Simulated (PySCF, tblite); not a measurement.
# AsH₁₀NSi₃: geometry, infrared bands and NMR shifts

What infrared bands and NMR shifts should AsH₁₀NSi₃ (`[SiH3]N[SiH2][AsH][SiH3]`) show?

The runs use tblite 0.8.0 and PySCF 2.14.0, with density-fitted response routines of our own; the level of theory stands in each step. All values are computed, except where a source is named. Atoms count from 0, in the outputs and in this text.

## Step 1: The starting structure

15 atoms, charge 0, multiplicity 1; geometry from: force field or distance geometry start.

Bonds of the start (Å): Si0–N1 1.77, N1–Si2 1.77, Si2–As3 2.30, As3–Si4 2.31, Si0–H5 1.48, Si0–H6 1.47, Si0–H7 1.46, N1–H8 1.04, Si2–H9 1.46, Si2–H10 1.47, As3–H11 1.58, Si4–H12 1.47, Si4–H13 1.47, Si4–H14 1.48.

## Step 2: Relaxing the molecule with GFN2-xTB

Job settings and geometry (Å):

```
{"job": {"kind": "relax", "xc": "GFN2-xTB", "basis": "xTB"}, "charge": 0, "multiplicity": 1}
Si    -2.968800    -0.446500    -0.091800
N     -1.536800     0.351300     0.565900
Si    -0.304300     0.750400    -0.644200
As     1.307400    -0.866700    -0.911700
Si     3.396000    -0.095500    -0.290700
H     -4.169200     0.176100     0.521700
H     -2.915200    -1.852000     0.320600
H     -3.108000    -0.286700    -1.537000
H     -1.738700     1.162800     1.182500
H     -0.876000     1.046400    -1.955600
H      0.390300     1.961700    -0.171400
H      0.955500    -2.124500    -0.029400
H      3.992000    -1.097100     0.599400
H      4.292900     0.102000    -1.443600
H      3.278400     1.226400     0.357700
```

The run is started by

```bash
OMP_NUM_THREADS=1 python probes_run.py task.json out
```

One launch serves the whole session: the jobs run in the order shown.

What it wrote:

```text
step      E/eV     max force
  0    -424.65941    1.555
  1    -424.76626    1.321
  2    -424.91369    0.781
  3    -424.98308    0.936
  4    -425.08311    0.720
  5    -425.11074    0.379
  6    -425.12810    0.299
  7    -425.14038    0.375
  8    -425.15615    0.418
  9    -425.17098    0.310
 10    -425.18578    0.317
 11    -425.20303    0.348
 12    -425.21966    0.416
 13    -425.23151    0.317
 14    -425.24036    0.255
 15    -425.24828    0.195
 16    -425.25610    0.292
 17    -425.26565    0.295
 18    -425.27630    0.240
 19    -425.28728    0.210
 20    -425.29694    0.247
 21    -425.30342    0.259
 22    -425.30745    0.178
 23    -425.31056    0.157
 24    -425.31276    0.191
 25    -425.31506    0.190
 26    -425.31674    0.100
 27    -425.31798    0.075
 28    -425.31857    0.077
 29    -425.31981    0.114
 30    -425.32090    0.112
 31    -425.32215    0.081
 32    -425.32316    0.064
 33    -425.32407    0.082
 34    -425.32494    0.102
 35    -425.32599    0.111
 36    -425.32724    0.106
 37    -425.32855    0.101
 38    -425.32969    0.099
 39    -425.33069    0.104
 40    -425.33151    0.083
 41    -425.33219    0.087
 42    -425.33276    0.074
 43    -425.33332    0.070
 44    -425.33398    0.090
 45    -425.33475    0.083
 46    -425.33556    0.084
 47    -425.33638    0.082
 48    -425.33726    0.087
 49    -425.33817    0.098
 50    -425.33899    0.080
 51    -425.33966    0.070
 52    -425.34021    0.060
 53    -425.34086    0.085
 54    -425.34177    0.137
 55    -425.34285    0.136
 56    -425.34378    0.096
 57    -425.34425    0.053
 58    -425.34452    0.052
 59    -425.34488    0.075
 60    -425.34550    0.092
 61    -425.34652    0.106
 62    -425.34761    0.112
 63    -425.34831    0.068
 64    -425.34873    0.059
 65    -425.34924    0.087
 66    -425.35028    0.123
 67    -425.35241    0.173
 68    -425.35565    0.217
 69    -425.35830    0.166
 70    -425.35987    0.119
 71    -425.35995    0.162
 72    -425.36145    0.103
 73    -425.36212    0.100
 74    -425.36309    0.162
 75    -425.36450    0.122
 76    -425.36609    0.116
 77    -425.36848    0.101
 78    -425.37029    0.059
 79    -425.37086    0.227
 80    -425.37135    0.178
 81    -425.37240    0.076
 82    -425.37342    0.146
 83    -425.37556    0.348
 84    -425.37764    0.293
 85    -425.38069    0.434
 86    -425.38363    0.095
 87    -425.38576    0.284
 88    -425.38705    0.157
 89    -425.38843    0.140
 90    -425.39058    0.134
 91    -425.39384    0.150
 92    -425.39741    0.166
 93    -425.39874    0.416
 94    -425.39620    0.531
 95    -425.40350    0.084
 96    -425.40439    0.069
 97    -425.40692    0.097
 98    -425.40790    0.088
 99    -425.40898    0.077
100    -425.40949    0.052
101    -425.40994    0.046
102    -425.41052    0.048
103    -425.41119    0.108
104    -425.41175    0.097
105    -425.41214    0.120
106    -425.41245    0.066
107    -425.41278    0.047
108    -425.41325    0.042
109    -425.41361    0.046
110    -425.41384    0.070
111    -425.41400    0.049
112    -425.41418    0.073
113    -425.41437    0.041
114    -425.41459    0.031
115    -425.41475    0.022
116    -425.41489    0.030
117    -425.41507    0.029
118    -425.41533    0.040
119    -425.41559    0.036
120    -425.41578    0.030
121    -425.41590    0.035
122    -425.41599    0.037
123    -425.41611    0.035
124    -425.41631    0.031
125    -425.41657    0.037
126    -425.41679    0.037
127    -425.41689    0.024
128    -425.41693    0.013
129    -425.41696    0.012
130    -425.41698    0.012
131    -425.41701    0.016
132    -425.41705    0.015
133    -425.41709    0.014
134    -425.41714    0.017
135    -425.41718    0.018
136    -425.41722    0.014
137    -425.41725    0.011
138    -425.41727    0.010
```

Along the way: (not every step is listed)

```csv
step,energy from step 0 (eV),largest force (eV/Å)
0,0.0000,1.5554
1,-0.1069,1.3209
2,-0.2543,0.7814
3,-0.3237,0.9360
4,-0.4237,0.7196
5,-0.4513,0.3791
6,-0.4687,0.2990
7,-0.4810,0.3752
8,-0.4967,0.4182
20,-0.6375,0.2468
32,-0.6637,0.0636
44,-0.6746,0.0896
56,-0.6844,0.0956
68,-0.6962,0.2171
80,-0.7119,0.1778
92,-0.7380,0.1662
104,-0.7523,0.0968
116,-0.7555,0.0297
128,-0.7575,0.0130
133,-0.7577,0.0137
134,-0.7577,0.0166
135,-0.7578,0.0180
136,-0.7578,0.0144
137,-0.7578,0.0108
138,-0.7579,0.0101
```

Distances of close pairs at the start and the end, largest changes first:

```csv
bond,before (Å),after (Å),change (Å)
As3–H11,1.576,1.507,-0.069
Si0–N1,1.766,1.729,-0.038
N1–Si2,1.773,1.736,-0.036
N1–H8,1.039,1.007,-0.032
Si0–H5,1.485,1.465,-0.020
Si2–H9,1.461,1.480,+0.020
Si2–As3,2.299,2.311,+0.012
Si0–H7,1.461,1.471,+0.010
```

The next job starts from the end point, and lists it.

## Step 3: Infrared spectrum with GFN2-xTB

Job settings and geometry (Å):

```
{"job": {"kind": "ir", "xc": "GFN2-xTB", "basis": "xTB"}, "charge": 0, "multiplicity": 1}
Si    -2.827875    -0.599116    -0.154317
N     -1.730245     0.721946     0.041170
Si    -0.093857     0.904817    -0.510373
As     0.951898    -1.155712    -0.534775
Si     3.106724    -0.315882    -0.390703
H     -3.877064    -0.386392     0.845296
H     -2.064419    -1.826912     0.092648
H     -3.407423    -0.624101    -1.505754
H     -2.175048     1.595553     0.272290
H     -0.074631     1.483986    -1.872699
H      0.461551     1.940021     0.381572
H      0.843100    -1.333672     0.957601
H      4.060081    -1.376034    -0.031342
H      3.521054     0.209089    -1.700144
H      3.301740     0.770397     0.581962
```

What it wrote:

```text
mode    cm-1     km/mol
  1      24.0      0.07
  2      34.3      0.22
  3      72.0      0.29
  4      76.3      0.57
  5      91.1      0.29
  6     114.9      0.29
  7     241.4      0.82
  8     355.3      2.01
  9     367.0      5.35
 10     392.1     13.70
 11     413.2    101.05
 12     423.4     14.63
 13     468.3     43.06
 14     562.1     39.99
 15     575.4     47.26
 16     595.4     62.27
 17     631.5     72.11
 18     660.5    122.95
 19     672.8     73.44
 20     748.5    665.06
 21     761.6    382.79
 22     785.6    428.51
 23     795.2     87.39
 24     799.7     46.68
 25     817.8    122.45
 26     823.2    557.81
 27     826.1    287.70
 28     988.8    218.23
 29    1198.9    206.88
 30    1862.6    563.43
 31    2089.1    333.43
 32    2139.6    152.57
 33    2179.7    353.52
 34    2183.0    478.79
 35    2189.0    471.51
 36    2189.7    287.89
 37    2208.1    251.37
 38    2240.1    367.39
 39    3467.2      3.28
```

Which atoms move in the most intense modes:

```csv
cm⁻¹,km/mol,atoms
748,665.1,"H6 24 %, Si2 14 %, H10 13 %, H9 12 %"
762,382.8,"H5 45 %, H6 34 %"
786,428.5,"H7 23 %, H13 18 %, H6 16 %, H14 14 %"
823,557.8,"H9 30 %, H10 29 %, H14 16 %, H13 14 %"
1863,563.4,H11 98 %
2183,478.8,H7 85 %
2189,471.5,H13 94 %
2240,367.4,H5 96 %
```

## Step 4: Shielding tensors: PBE0/pcSseg-1

Same as in step 3 but for these lines:

```diff
@@ -1,2 +1,2 @@
-{"job": {"kind": "ir", "xc": "GFN2-xTB", "basis": "xTB"}, "charge": 0, "multiplicity": 1}
+{"job": {"kind": "nmr", "xc": "PBE0", "basis": "pcSseg-1"}, "charge": 0, "multiplicity": 1}
 Si    -2.827875    -0.599116    -0.154317
```

Level: GIAO PBE0/pcSseg-1 NMR shielding, non-relativistic, gas phase.

What it wrote:

```text
coarse grid: 56408 points
cycle   1  E = -3164.1270274844  dE = -7.256e-01  |g| = 7.852e-01  |ddm| = 3.569e+00
cycle   2  E = -3164.0849880968  dE =  4.204e-02  |g| = 7.587e-01  |ddm| = 9.101e-01
cycle   3  E = -3164.1700860491  dE = -8.510e-02  |g| = 2.096e-01  |ddm| = 7.347e-01
cycle   4  E = -3164.1795586902  dE = -9.473e-03  |g| = 3.720e-02  |ddm| = 1.912e-01
cycle   5  E = -3164.1797029647  dE = -1.443e-04  |g| = 6.201e-03  |ddm| = 2.907e-02
cycle   6  E = -3164.1797089146  dE = -5.950e-06  |g| = 1.639e-03  |ddm| = 9.700e-03
final grid: 113568 points
cycle   7  E = -3164.1797400623  dE =  1.473e-07  |g| = 2.082e-03  |ddm| = 6.337e-03
cycle   8  E = -3164.1797396337  dE =  4.287e-07  |g| = 2.775e-03  |ddm| = 6.509e-03
cycle   9  E = -3164.1797411299  dE = -1.496e-06  |g| = 1.723e-04  |ddm| = 3.262e-03
cycle  10  E = -3164.1797411387  dE = -8.845e-09  |g| = 4.609e-05  |ddm| = 2.797e-04
cycle  11  E = -3164.1797411392  dE = -4.616e-10  |g| = 2.909e-06  |ddm| = 4.053e-05
converged SCF energy = -3164.1797411392

GIAO shielding tensors (ppm)
atom      isotropic    diamagn.    paramagn.     s11        s22        s33       span
  0 Si     408.082     879.410    -471.327    366.228    394.366    463.653     97.425
  1 N      267.150     323.492     -56.343    233.466    249.142    318.841     85.376
  2 Si     370.886     880.406    -509.520    305.331    365.356    441.972    136.641
  3 As    2073.435    2881.986    -808.551   1889.672   2001.451   2329.183    439.512
  4 Si     434.874     879.125    -444.251    392.207    434.234    478.182     85.975
  5 H       26.997      28.444      -1.447     23.248     24.953     32.790      9.542
  6 H       26.828      30.144      -3.316     21.968     28.672     29.843      7.874
  7 H       26.905      28.430      -1.525     23.291     24.546     32.879      9.588
  8 H       32.275      31.407       0.868     21.810     29.343     45.672     23.863
  9 H       26.209      29.742      -3.533     21.599     25.280     31.748     10.149
 10 H       26.221      30.368      -4.147     21.491     25.965     31.206      9.715
 11 H       30.296      31.924      -1.628     21.959     25.361     43.567     21.608
 12 H       27.492      27.773      -0.281     23.264     24.923     34.288     11.024
 13 H       27.755      28.126      -0.371     23.853     25.152     34.261     10.408
 14 H       27.531      28.121      -0.590     22.999     25.627     33.966     10.967
```

It took 47 s on 1 thread of Arm Neoverse N1, shared host; peak memory 0.86 GiB.

The references, computed at this level on geometries of the same kind, shield at (ppm): 1H TMS 31.72, 29Si TMS 349.2, 15N NH3 267.7, 75As AsH3 1989. Their shielding less the atom's gives the shift. The references are single molecules in the gas phase, so shifts against H2O, NH3, PH3, H3PO4 or CFCl3 are not on the usual liquid scales and can be off by tens of ppm. Shifts against hydride references such as AlH4− lie on their own scale. Atoms listed in one row are averaged.

```
        atoms                            environment  σ (ppm)  δ (ppm)
      H9, H10  hydrogen on a silicon bonded to As, N    26.21     5.50
   H5, H6, H7      hydrogen on a silicon bonded to N    26.91     4.81
H12, H13, H14     hydrogen on a silicon bonded to As    27.59     4.12
          H11  hydrogen on an arsenic bonded to 2 Si    30.30     1.42
           H8  hydrogen on a nitrogen bonded to 2 Si    32.28    -0.56
          Si2           silicon bonded to As, N, 2 H    370.9    -21.7
          Si0               silicon bonded to N, 3 H    408.1    -58.9
          Si4              silicon bonded to As, 3 H    434.9    -85.7
           N1             nitrogen bonded to 2 Si, H    267.1      0.6
          As3              arsenic bonded to 2 Si, H     2073      -85
```

The run also stored atomic charges by several schemes (e):

```csv
atoms,Mulliken,IAO,Hirshfeld,ESP fit
Si0,0.62,0.75,0.34,0.50
N1,-0.83,-0.93,-0.33,-0.80
Si2,0.72,0.69,0.30,0.59
As3,-0.58,-0.15,0.01,-0.26
Si4,0.40,0.38,0.23,0.29
```

Mayer bond orders: Si0–N1 0.96, N1–Si2 0.95, Si2–As3 0.91, As3–Si4 0.93.

## Step 5: What came out

| quantity | value |
| --- | --- |
| strongest single infrared mode (GFN2-xTB) | 748 cm⁻¹, 665 km/mol |
| zero-point energy (GFN2-xTB) | 54.4 kcal/mol |
| 1H shifts against TMS (PBE0/pcSseg-1, means over atoms taken as alike) | 5.50, 4.81, 4.12, 1.42, -0.56 ppm |
| 29Si shifts against TMS (PBE0/pcSseg-1) | -21.7, -58.9, -85.7 ppm |
| 15N shifts against NH3 (PBE0/pcSseg-1) | 0.6 ppm |
| 75As shifts against AsH3 (PBE0/pcSseg-1) | -85 ppm |

In words: Relaxing lowered the energy by 0.758 eV in 138 steps; the close pair that moved most is As3–H11, from 1.576 to 1.507 Å. No mode is imaginary among the 39: a minimum at this level. The strongest single mode, at 748 cm⁻¹, has its largest shares on H6, Si2, H10 and H9 (the list is cut at 4 atoms). Unscaled tight-binding wavenumbers are off by several per cent, some by more. Its intensities can rank the bands wrongly. At PBE0/pcSseg-1: Shielding is most anisotropic at As3 (span 440 ppm, paramagnetic term -809 ppm). Spin-orbit coupling is left out, which matters for shieldings and couplings at and beside the heavy atoms.
